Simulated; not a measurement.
# F3H2NSi: molecular dynamics, part 2 of 2

The plan is to follow the molecule's vibrations and see whether its bonds hold. The start is relaxed first. Runs: 100 steps of 1 fs under a Langevin thermostat at 1000 K; 100 steps of 0.5 fs at constant energy, with velocities drawn for 2000 K; 100 steps of 0.5 fs at constant energy, with velocities drawn for 100 K. SMILES of the start: N[Si](F)(F)F.

RKS PBE0-D4/def2-SVP.

**7. Run 2**

100 steps of 0.5 fs at constant energy, with velocities drawn for 2000 K, starting from the last frame of an earlier run, with new velocities.

Contents of input.yaml:

```yaml
crystal:
  periodic: [false, false, false]
  atoms:
    - { symbol: Si, position_ang: [0.179773, -0.163217, -0.000773] }
    - { symbol: "N", position_ang: [0.119304, 0.205215, 1.665931] }
    - { symbol: H, position_ang: [-0.055464, 1.076618, 2.149095] }
    - { symbol: H, position_ang: [-0.576819, -0.46719, 2.035736] }
    - { symbol: F, position_ang: [1.539551, -0.957331, -0.2281] }
    - { symbol: F, position_ang: [-0.056607, 1.164627, -0.830423] }
    - { symbol: F, position_ang: [-0.867968, -1.312672, -0.403445] }
basis:
  gaussian: { orbitals: def2-SVP }
hamiltonian:
  xc: pbe0
  dispersion: d4
md:
  timestep: 0.5
  n_steps: 100
  ensemble: nve
  temperature: 2000.0
  initial_velocities: maxwell_boltzmann
  seed: 623760
```

Launch:

```sh
> dft run input.yaml --threads 1 --pin off --max-ram 2048MiB --backend cpu --events-out ev --progress --plain --runs-dir out
```

The log of the run (excerpt; [...] marks lines left out):

```text
Warning: RAYON_NUM_THREADS=1 ignored (pool sized by the plan → 1); use --threads N
[...]
Functional definition: PBE0
[...]
845 factors; integrals over basis functions are off by at most 4.1e-4 eV
[...]
mean field -17533.60352917 eV, -644.3480449938 hartree, gradient 1.1e-5 eV, S^2 0.000000; 0 other end points of the search recorded, 0 dependent functions left out
[...]
reference -17533.60354888 eV, -644.3480457180 hartree; 25, 25 occupied and 59, 59 virtual orbitals, 845 factors
[...]
md step    48: t =    24.00 fs  T =  1139.5 K  F+E_penalty+E_count = -17533.15254806 eV  E_kin = 0.736490 eV  conserved = -17532.41605842 eV  (28 SCF iters, 3 dispersion substeps)
md step    49: t =    24.50 fs  T =  1059.5 K  F+E_penalty+E_count = -17533.09987140 eV  E_kin = 0.684783 eV  conserved = -17532.41508869 eV  (28 SCF iters, 3 dispersion substeps)
md step    50: t =    25.00 fs  T =   994.3 K  F+E_penalty+E_count = -17533.05696742 eV  E_kin = 0.642619 eV  conserved = -17532.41434836 eV  (28 SCF iters, 3 dispersion substeps)
```

**8. The log goes on: dynamics from the last frame of an earlier run**

Output, continued (excerpt; [...] marks lines left out):

```text
md step    51: t =    25.50 fs  T =   961.0 K  F+E_penalty+E_count = -17533.03536873 eV  E_kin = 0.621100 eV  conserved = -17532.41426888 eV  (27 SCF iters, 3 dispersion substeps)
[...]
md step    63: t =    31.50 fs  T =  1076.3 K  F+E_penalty+E_count = -17533.11169900 eV  E_kin = 0.695643 eV  conserved = -17532.41605564 eV  (28 SCF iters, 3 dispersion substeps)
[...]
Atom 3 at     0.779673    -0.364379     2.224377 Å, force     0.155093    -0.887423     0.079997 eV/Å
Atom 4 at     1.731811    -0.631172    -0.298734 Å, force    -1.507977    -0.818975     1.060494 eV/Å
Atom 5 at     0.050904     0.885581    -0.986840 Å, force    -0.204511     1.850345    -0.227420 eV/Å
Atom 6 at    -1.104500    -1.077454    -0.430949 Å, force     0.968629    -0.830700     0.528023 eV/Å
Dipole moment:     0.227921     0.154415     0.727167 e Å
```

Wall time 3.5 min (1 thread of Intel Xeon Platinum 8488C (Sapphire Rapids), shared host); peak memory 0.18 GiB.

**9. What the atoms did**

One step in 4; energies are changes from step 0:

| time (fs) | T (K) | potential energy change (meV/atom) | total energy change (meV/atom) |
| --- | --- | --- | --- |
| 0.0 | 2000 | 0.0 | 0.00 |
| 2.0 | 1727 | 25.5 | 0.26 |
| 4.0 | 1608 | 36.3 | 0.17 |
| 6.0 | 1520 | 44.4 | 0.13 |
| 8.0 | 1452 | 50.9 | 0.28 |
| 10.0 | 1586 | 38.3 | 0.03 |
| 12.0 | 1515 | 45.1 | 0.33 |
| 14.0 | 1655 | 31.9 | -0.04 |
| 16.0 | 1494 | 47.1 | 0.31 |
| 18.0 | 1490 | 47.1 | 0.05 |
| 20.0 | 1366 | 58.7 | 0.21 |
| 22.0 | 1278 | 66.8 | 0.18 |
| 24.0 | 1140 | 79.6 | 0.11 |
| 26.0 | 962 | 96.1 | 0.28 |
| 28.0 | 1008 | 91.7 | 0.08 |
| 30.0 | 938 | 98.4 | 0.35 |
| 32.0 | 1123 | 81.0 | 0.01 |
| 34.0 | 1053 | 87.6 | 0.21 |
| 36.0 | 1056 | 87.2 | 0.07 |
| 38.0 | 944 | 97.6 | 0.05 |
| 40.0 | 635 | 126.3 | 0.32 |
| 42.0 | 608 | 128.6 | 0.08 |
| 44.0 | 569 | 132.5 | 0.36 |
| 46.0 | 832 | 107.9 | 0.03 |
| 48.0 | 934 | 98.6 | 0.19 |
| 50.0 | 1054 | 87.5 | 0.18 |

time (fs), T (K) and a bar:
```
      0.0       2000 ##############################
      2.0       1727 ########################
      4.5       1614 ######################
      6.5       1464 ###################
      8.5       1503 ####################
     11.0       1539 ####################
     13.0       1582 #####################
     15.0       1609 ######################
     17.5       1475 ###################
     19.5       1419 ##################
     21.5       1276 ###############
     24.0       1140 ############
     26.0        962 ########
     28.5        983 #########
     30.5        968 #########
     32.5       1143 ############
     35.0       1013 #########
     37.0       1061 ##########
     39.0        761 ####
     41.5        611 #
     43.5        559 
     45.5        760 ####
     48.0        934 ########
     50.0       1054 ##########
```

**10. Snapshots as a file**

Positions (Å) and forces (eV/Å):

```xyz
7
time_fs=6.0 T=1520 dE=0.3109
Si    0.153   -0.170   -0.004    0.353   -1.829    1.817
N     0.192    0.184    1.663   -2.062   -2.852   -0.038
H     0.025    0.910    2.309    0.066    1.776    0.078
H    -0.465   -0.541    2.047    0.944    0.328   -0.138
F     1.594   -0.876   -0.168   -0.489    0.121   -0.995
F    -0.035    1.120   -0.859   -0.060    1.029   -1.295
F    -0.969   -1.310   -0.438    1.248    1.428    0.571
7
time_fs=12.5 T=1539 dE=0.3002
Si    0.129   -0.199    0.015    0.577   -0.799    0.212
N     0.224    0.122    1.671   -0.799    2.295    0.597
H     0.188    1.011    2.249   -0.116   -1.608   -1.413
H    -0.177   -0.647    2.143   -0.487   -0.929    1.308
F     1.645   -0.787   -0.124   -1.002   -0.336   -1.319
F    -0.012    1.088   -0.913   -0.068    0.002   -0.164
F    -1.054   -1.280   -0.463    1.895    1.375    0.779
7
time_fs=19.0 T=1464 dE=0.3470
Si    0.114   -0.240    0.039    0.898    0.496   -0.785
N     0.216    0.055    1.692   -1.257    1.223    0.528
H     0.312    1.046    1.982   -0.171   -1.175    0.182
H     0.151   -0.671    2.411   -0.006    0.694   -0.284
F     1.674   -0.704   -0.108   -0.915   -0.731   -1.453
F     0.009    1.057   -0.970   -0.096   -1.082    1.264
F    -1.099   -1.222   -0.473    1.547    0.575    0.547
7
time_fs=25.0 T=994 dE=0.6525
Si    0.111   -0.272    0.053    1.556    1.402   -0.556
N     0.173    0.004    1.717   -1.149   -1.408    1.324
H     0.371    0.946    1.861    0.342    2.411    0.508
H     0.484   -0.490    2.592   -0.602    0.130   -1.892
F     1.684   -0.641   -0.120   -0.532   -1.020   -1.254
F     0.026    1.010   -1.001   -0.199   -1.039    1.690
F    -1.113   -1.157   -0.472    0.585   -0.476    0.180
7
time_fs=31.0 T=1019 dE=0.6357
Si    0.127   -0.287    0.060    1.270    1.725    0.283
N     0.105   -0.024    1.758   -0.703    3.324   -0.785
H     0.408    1.002    1.815   -0.866   -1.390    0.052
H     0.714   -0.416    2.445    0.511   -1.127    0.137
F     1.685   -0.597   -0.154    0.217   -1.341   -0.758
F     0.040    0.945   -1.003   -0.271    0.081    1.068
F    -1.115   -1.100   -0.467   -0.159   -1.272    0.004
7
time_fs=37.5 T=1017 dE=0.6350
Si    0.159   -0.281    0.072   -1.008    0.842    0.765
N     0.025   -0.013    1.796    0.857    0.538   -1.448
H     0.276    1.003    1.845   -0.202   -0.865    0.522
H     0.864   -0.535    2.104   -0.393    0.504    0.483
F     1.691   -0.578   -0.207    0.869   -1.624   -0.056
F     0.050    0.879   -0.985   -0.295    2.066   -0.471
F    -1.119   -1.064   -0.461    0.172   -1.462    0.205
7
time_fs=44.0 T=569 dE=0.9274
Si    0.178   -0.263    0.092   -1.738    0.207    0.079
N    -0.038   -0.001    1.797    1.917   -3.281   -2.069
H     0.122    0.929    2.057    0.353    2.008    0.661
H     0.890   -0.511    1.925   -1.073    0.820    1.395
F     1.713   -0.592   -0.261   -0.011   -1.428    0.627
F     0.053    0.855   -0.975   -0.272    2.912   -1.216
F    -1.119   -1.059   -0.450    0.824   -1.237    0.522
7
time_fs=50.0 T=1054 dE=0.6125
Si    0.176   -0.243    0.111    0.147   -0.012   -1.804
N    -0.059   -0.013    1.764    1.301    1.689    1.927
H    -0.033    0.912    2.286   -0.860   -0.990   -1.564
H     0.780   -0.364    2.224    0.155   -0.887    0.080
F     1.732   -0.631   -0.299   -1.508   -0.819    1.060
F     0.051    0.886   -0.987   -0.204    1.850   -0.227
F    -1.105   -1.077   -0.431    0.969   -0.831    0.528
```

On run 2: The temperature starts at 2000 K and averages 897 K in the second half, where it ranges from 559 to 1143 K. The total energy strays from its start by at most 0.37 meV/atom, 0.3 % of the mean kinetic energy, which is good for a step of 0.5 fs. The bonds all hold.

**11. Run 3**

100 steps of 0.5 fs at constant energy, with velocities drawn for 100 K, from the relaxed start. H is given a mass of 10 u.

Contents of input.yaml:

```yaml
crystal:
  periodic: [false, false, false]
  atoms:
    - { symbol: Si, position_ang: [-0.000978, -0.00097, 0.084151] }
    - { symbol: "N", position_ang: [0.033557, -0.066633, 1.761581] }
    - { symbol: H, position_ang: [-0.761129, -0.363579, 2.313487] }
    - { symbol: H, position_ang: [0.752026, 0.392325, 2.30693] }
    - { symbol: F, position_ang: [1.494104, -0.015521, -0.485117] }
    - { symbol: F, position_ang: [-0.691014, 1.298705, -0.554894] }
    - { symbol: F, position_ang: [-0.824966, -1.244327, -0.494639] }
basis:
  gaussian: { orbitals: def2-SVP }
hamiltonian:
  xc: pbe0
  dispersion: d4
md:
  timestep: 0.5
  n_steps: 100
  ensemble: nve
  temperature: 100.0
  initial_velocities: maxwell_boltzmann
  seed: 819235
  masses: [{ species: H, mass: 10.0 }]
```

Launch:

```sh
> dft run input.yaml --threads 1 --pin off --max-ram 2048MiB --backend cpu --events-out ev --progress --plain --runs-dir out
```

The log of the run (excerpt; [...] marks lines left out):

```text
Warning: RAYON_NUM_THREADS=1 ignored (pool sized by the plan → 1); use --threads N
[...]
[... 1 set-up line as earlier in the session ...]
[...]
843 factors; integrals over basis functions are off by at most 3.6e-4 eV
[...]
mean field -17533.97369731 eV, -644.3616484218 hartree, gradient 5.1e-5 eV, S^2 0.000000; 0 other end points of the search recorded, 0 dependent functions left out
[...]
reference -17533.97371638 eV, -644.3616491226 hartree; 25, 25 occupied and 59, 59 virtual orbitals, 843 factors
[...]
md step    36: t =    18.00 fs  T =    56.7 K  F+E_penalty+E_count = -17534.05148494 eV  E_kin = 0.036647 eV  conserved = -17534.01483747 eV  (22 SCF iters)
[...]
md step    48: t =    24.00 fs  T =    44.7 K  F+E_penalty+E_count = -17534.04374461 eV  E_kin = 0.028885 eV  conserved = -17534.01485943 eV  (22 SCF iters)
md step    49: t =    24.50 fs  T =    39.1 K  F+E_penalty+E_count = -17534.04014591 eV  E_kin = 0.025301 eV  conserved = -17534.01484540 eV  (23 SCF iters)
```

**12. More of the same log: dynamics from the start**

The log, continued (excerpt; [...] marks lines left out):

```text
md step    50: t =    25.00 fs  T =    33.8 K  F+E_penalty+E_count = -17534.03664751 eV  E_kin = 0.021816 eV  conserved = -17534.01483112 eV  (22 SCF iters)
[...]
md step    62: t =    31.00 fs  T =    57.9 K  F+E_penalty+E_count = -17534.05230784 eV  E_kin = 0.037449 eV  conserved = -17534.01485876 eV  (22 SCF iters)
[...]
Atom 3 at     0.682560     0.508407     2.315747 Å, force    -0.458869    -0.425622    -0.353282 eV/Å
Atom 4 at     1.483820    -0.052823    -0.516449 Å, force    -0.048380     0.098404     0.089889 eV/Å
Atom 5 at    -0.670241     1.310256    -0.529917 Å, force    -0.032527     0.137232    -0.046999 eV/Å
Atom 6 at    -0.825100    -1.236429    -0.496228 Å, force     0.003309     0.101803     0.174419 eV/Å
Dipole moment:    -0.043750     0.069454     0.700181 e Å
```

Wall time 3.2 min (1 thread of Intel Xeon Platinum 8488C (Sapphire Rapids), shared host); peak memory 0.18 GiB.

**13. The trajectory**

One step in 4; energies are changes from step 0:

| time (fs) | T (K) | potential energy change (meV/atom) | total energy change (meV/atom) |
| --- | --- | --- | --- |
| 0.0 | 100 | 0.0 | 0.00 |
| 2.0 | 85 | 1.4 | 0.01 |
| 4.0 | 54 | 4.2 | 0.02 |
| 6.0 | 34 | 6.2 | 0.02 |
| 8.0 | 36 | 5.9 | 0.02 |
| 10.0 | 53 | 4.3 | 0.01 |
| 12.0 | 64 | 3.3 | 0.01 |
| 14.0 | 61 | 3.6 | 0.01 |
| 16.0 | 54 | 4.2 | 0.02 |
| 18.0 | 57 | 4.0 | 0.01 |
| 20.0 | 64 | 3.3 | 0.01 |
| 22.0 | 62 | 3.5 | 0.01 |
| 24.0 | 45 | 5.1 | 0.01 |
| 26.0 | 25 | 7.0 | 0.02 |
| 28.0 | 22 | 7.2 | 0.02 |
| 30.0 | 43 | 5.3 | 0.02 |
| 32.0 | 73 | 2.5 | 0.01 |
| 34.0 | 88 | 1.1 | 0.00 |
| 36.0 | 75 | 2.3 | 0.00 |
| 38.0 | 47 | 4.9 | 0.01 |
| 40.0 | 28 | 6.7 | 0.02 |
| 42.0 | 32 | 6.3 | 0.02 |
| 44.0 | 49 | 4.7 | 0.01 |
| 46.0 | 60 | 3.7 | 0.01 |
| 48.0 | 58 | 3.9 | 0.01 |
| 50.0 | 55 | 4.2 | 0.01 |

time (fs), T (K) and a bar:
```
      0.0        100 ##############################
      2.0         85 ########################
      4.5         47 #########
      6.5         32 ###
      8.5         40 ######
     11.0         60 ##############
     13.0         64 ################
     15.0         57 #############
     17.5         55 ############
     19.5         63 ###############
     21.5         64 ################
     24.0         45 ########
     26.0         25 
     28.5         25 
     30.5         50 ##########
     32.5         79 ######################
     35.0         85 ########################
     37.0         62 ###############
     39.0         35 ####
     41.5         29 ##
     43.5         45 ########
     45.5         58 #############
     48.0         58 #############
     50.0         55 ############
```

**14. Snapshots as a file**

Extended XYZ, with forces in eV/Å:

```xyz
7
time_fs=6.0 T=34 dE=0.0431
Si    0.001    0.010    0.087    0.151   -1.229   -0.859
N     0.034   -0.060    1.742   -0.157    0.029    1.783
H    -0.758   -0.373    2.322    0.519    0.182   -0.573
H     0.741    0.407    2.320   -0.326   -0.254   -0.466
F     1.503   -0.024   -0.491   -0.362    0.065    0.118
F    -0.690    1.292   -0.541   -0.247    0.563   -0.313
F    -0.834   -1.253   -0.503    0.423    0.645    0.308
7
time_fs=12.5 T=65 dE=0.0230
Si    0.005    0.007    0.080    0.078   -1.048    0.018
N     0.030   -0.052    1.760    0.115   -0.059   -0.377
H    -0.739   -0.378    2.313   -0.429   -0.198    0.153
H     0.719    0.416    2.320    0.354    0.203    0.123
F     1.507   -0.033   -0.495   -0.364    0.076    0.106
F    -0.694    1.294   -0.533   -0.156    0.469   -0.307
F    -0.835   -1.250   -0.505    0.402    0.557    0.285
7
time_fs=19.0 T=61 dE=0.0254
Si    0.009   -0.010    0.073   -0.161    0.543    0.722
N     0.030   -0.046    1.771    0.151   -0.170   -1.264
H    -0.735   -0.390    2.309   -0.605   -0.272    0.355
H     0.710    0.432    2.323    0.486    0.320    0.288
F     1.503   -0.039   -0.497   -0.054    0.043   -0.034
F    -0.700    1.306   -0.531    0.246   -0.256   -0.018
F    -0.829   -1.237   -0.503   -0.063   -0.208   -0.049
7
time_fs=25.0 T=34 dE=0.0429
Si    0.012   -0.020    0.075   -0.238    1.509    0.322
N     0.033   -0.045    1.755   -0.118   -0.134    0.885
H    -0.750   -0.409    2.314    0.530    0.250   -0.465
H     0.716    0.456    2.334   -0.385   -0.302   -0.473
F     1.498   -0.044   -0.500    0.164    0.032   -0.127
F    -0.702    1.313   -0.529    0.450   -0.638    0.128
F    -0.823   -1.228   -0.501   -0.403   -0.717   -0.270
7
time_fs=31.0 T=58 dE=0.0273
Si    0.011   -0.013    0.080   -0.237    0.836    0.027
N     0.034   -0.046    1.756   -0.032   -0.051    0.979
H    -0.749   -0.420    2.307    0.542    0.268   -0.396
H     0.712    0.471    2.330   -0.484   -0.383   -0.472
F     1.495   -0.049   -0.505    0.119    0.062   -0.075
F    -0.696    1.309   -0.525    0.298   -0.338    0.028
F    -0.825   -1.230   -0.503   -0.206   -0.394   -0.090
7
time_fs=37.5 T=54 dE=0.0297
Si    0.008    0.005    0.088    0.012   -0.854    0.207
N     0.034   -0.050    1.777    0.218   -0.111   -1.321
H    -0.733   -0.425    2.287   -0.580   -0.265    0.542
H     0.692    0.476    2.312    0.373    0.299    0.452
F     1.494   -0.053   -0.511   -0.132    0.116    0.089
F    -0.684    1.299   -0.521   -0.130    0.469   -0.266
F    -0.830   -1.240   -0.507    0.238    0.347    0.297
7
time_fs=44.0 T=49 dE=0.0331
Si    0.005    0.011    0.097    0.219   -1.395   -0.494
N     0.040   -0.057    1.768   -0.038   -0.157   -0.406
H    -0.733   -0.438    2.284   -0.203   -0.089    0.288
H     0.683    0.490    2.308    0.235    0.195    0.347
F     1.491   -0.054   -0.515   -0.259    0.138    0.178
F    -0.674    1.298   -0.523   -0.294    0.728   -0.337
F    -0.830   -1.243   -0.505    0.340    0.582    0.424
7
time_fs=50.0 T=55 dE=0.0294
Si    0.004    0.002    0.099    0.087   -0.260   -1.128
N     0.044   -0.067    1.752   -0.142    0.056    1.598
H    -0.741   -0.453    2.292    0.591    0.292   -0.334
H     0.683    0.508    2.316   -0.459   -0.426   -0.353
F     1.484   -0.053   -0.516   -0.048    0.098    0.090
F    -0.670    1.310   -0.530   -0.033    0.137   -0.047
F    -0.825   -1.236   -0.496    0.003    0.102    0.174
```

On run 3: The temperature starts at 100 K and averages 50 K in the second half, where it ranges from 20 to 88 K. About half is expected from a start at a minimum: kinetic energy passes into potential energy until both shares match. The total energy strays from its start by at most 0.02 meV/atom, 0.4 % of the mean kinetic energy, so a step of 0.5 fs is short enough over this time. The bonds all hold.

**15. Summary of results**

The summary covers parts 1 to 2.

| quantity | value |
| --- | --- |
| relaxation of the start | 11 moves, 0.439 eV lower |
| run 1: length | 100 steps of 1 fs |
| run 1: temperature, first and last step | 857 and 1720 K |
| run 1: temperature, second half | mean 1259 K, from 740 to 1805 K |
| run 1: potential energy, second half | +87 meV/atom from this run's first step |
| run 1: bonds formed or broken | 0 |
| run 2: length | 100 steps of 0.5 fs |
| run 2: temperature, first and last step | 2000 and 1054 K |
| run 2: temperature, second half | mean 897 K, from 559 to 1143 K |
| run 2: potential energy, second half | +102 meV/atom from this run's first step |
| run 2: largest change of the total energy | 0.37 meV/atom |
| run 2: bonds formed or broken | 0 |
| run 3: length | 100 steps of 0.5 fs |
| run 3: temperature, first and last step | 100 and 55 K |
| run 3: temperature, second half | mean 50 K, from 20 to 88 K |
| run 3: potential energy, second half | +5 meV/atom from this run's first step |
| run 3: largest change of the total energy | 0.02 meV/atom |
| run 3: bonds formed or broken | 0 |

**Reading.** Mean temperatures of the second halves: 1259 K, 897 K, 50 K. No bond formed or broke in any run. 50 fs on 7 atoms is far too short and small for converged averages.
